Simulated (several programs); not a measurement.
# Many methods on one cell: CSnHF (chair-type functionalised monolayer)

CSnHF as a chair-type functionalised monolayer, relaxed with r2SCAN in the unnamed code, was computed with several methods. The sheet's in-plane cell has a = 3.605 Å, b = 3.605 Å (γ = 120.0°), and its outermost atoms lie 3.60 Å apart along the normal. Around C lie 1 H at 1.10 Å and 3 Sn at 2.17 Å; around Sn lie 1 F at 1.90 Å and 3 C at 2.17 Å; around H lie 1 C at 1.10 Å; around F lie 1 Sn at 1.90 Å. Values at 0 K without nuclear motion; spin polarisation is off, and the phase may be a hypothetical one.

```xyz
4
Lattice="3.6050 0.0000 0.0000 -1.8025 3.1220 0.0000 0.0000 0.0000 30.8313" Properties=species:S:1:pos:R:3 pbc="T T F"
C     0.0000    2.0813   10.3163
Sn    1.8025    1.0407    9.7126
H     0.0000    2.0813   11.4152
F     1.8025    1.0407    7.8162
```
Periodic in the plane only; c spans the vacuum.

Gaps and times are for a single point on this cell. Times are rough, from shared hosts (Arm Neoverse V1; Arm Neoverse V2), and each method has its own mesh and cell size. PM6 (MOPAC), PM7 (MOPAC), GFN1-xTB (tblite), GFN2-xTB (tblite) treat a cluster of cells at its zone centre, which samples few k points: where these miss a band edge, the gap comes out too large for that reason alone. Gaps from k meshes are read at a limited set of points (mesh, symmetry points, PBE's band edges), so each method's own least gap may be somewhat smaller. xTB and the PM methods were fitted mostly to molecules, and can miss a solid's gap by electronvolts. Minimal bases can be far off for gaps. Times of the plane-wave rungs are withheld (a dash), since they come from other jobs, hosts and meshes; the meshes of hybrids and Hartree-Fock don't converge their gaps to the digits shown. GLLB-SC's gap includes the derivative discontinuity. d marks a direct gap, i an indirect one (no mark: not told apart).

```json
{"method": "PM7 (MOPAC)", "kind": "semi-empirical", "gap (eV)": "9.66", "atoms computed": "cluster", "processor time": "–"}
{"method": "PM6 (MOPAC)", "kind": "semi-empirical", "gap (eV)": "9.59", "atoms computed": "cluster", "processor time": "–"}
{"method": "GFN1-xTB (tblite)", "kind": "tight binding", "gap (eV)": "1.83", "atoms computed": "cluster", "processor time": "–"}
{"method": "GFN2-xTB (tblite)", "kind": "tight binding", "gap (eV)": "1.53", "atoms computed": "cluster", "processor time": "–"}
{"method": "light PBE (260 eV, its own mesh)", "kind": "light plane-wave", "gap (eV)": "1.91 d", "atoms computed": "4", "processor time": "4.6 s"}
{"method": "PBE/single zeta (GPAW)", "kind": "small basis", "gap (eV)": "2.59 d", "atoms computed": "4", "processor time": "–"}
{"method": "PBE", "kind": "semilocal", "gap (eV)": "1.96 d", "atoms computed": "4", "processor time": "–"}
{"method": "LDA", "kind": "semilocal", "gap (eV)": "1.92 d", "atoms computed": "4", "processor time": "–"}
{"method": "r2SCAN", "kind": "semilocal", "gap (eV)": "2.28 d", "atoms computed": "4", "processor time": "–"}
{"method": "GLLB-SC (GPAW)", "kind": "model potential", "gap (eV)": "3.34", "atoms computed": "4", "processor time": "–"}
{"method": "PBE+SOC", "kind": "semilocal", "gap (eV)": "1.93 d", "atoms computed": "4", "processor time": "–"}
{"method": "LC-ωPBE", "kind": "hybrid", "gap (eV)": "7.25 d", "atoms computed": "4", "processor time": "–"}
{"method": "PBE0", "kind": "hybrid", "gap (eV)": "3.54 d", "atoms computed": "4", "processor time": "–"}
{"method": "HSE06", "kind": "hybrid", "gap (eV)": "2.86 d", "atoms computed": "4", "processor time": "–"}
{"method": "r2SCANh", "kind": "hybrid", "gap (eV)": "2.85 d", "atoms computed": "4", "processor time": "–"}
{"method": "HSE06+SOC", "kind": "hybrid", "gap (eV)": "2.81 d", "atoms computed": "4", "processor time": "–"}
```

Against HSE06 (2.86 eV) the nearest gap at the points sampled is that of r2SCANh (0.00 eV) and the farthest that of PM7 (MOPAC) (+6.81 eV). HSE06 is only a yardstick of convenience, and nearness to it can be luck.

Only the rows marked +SOC include spin-orbit coupling.
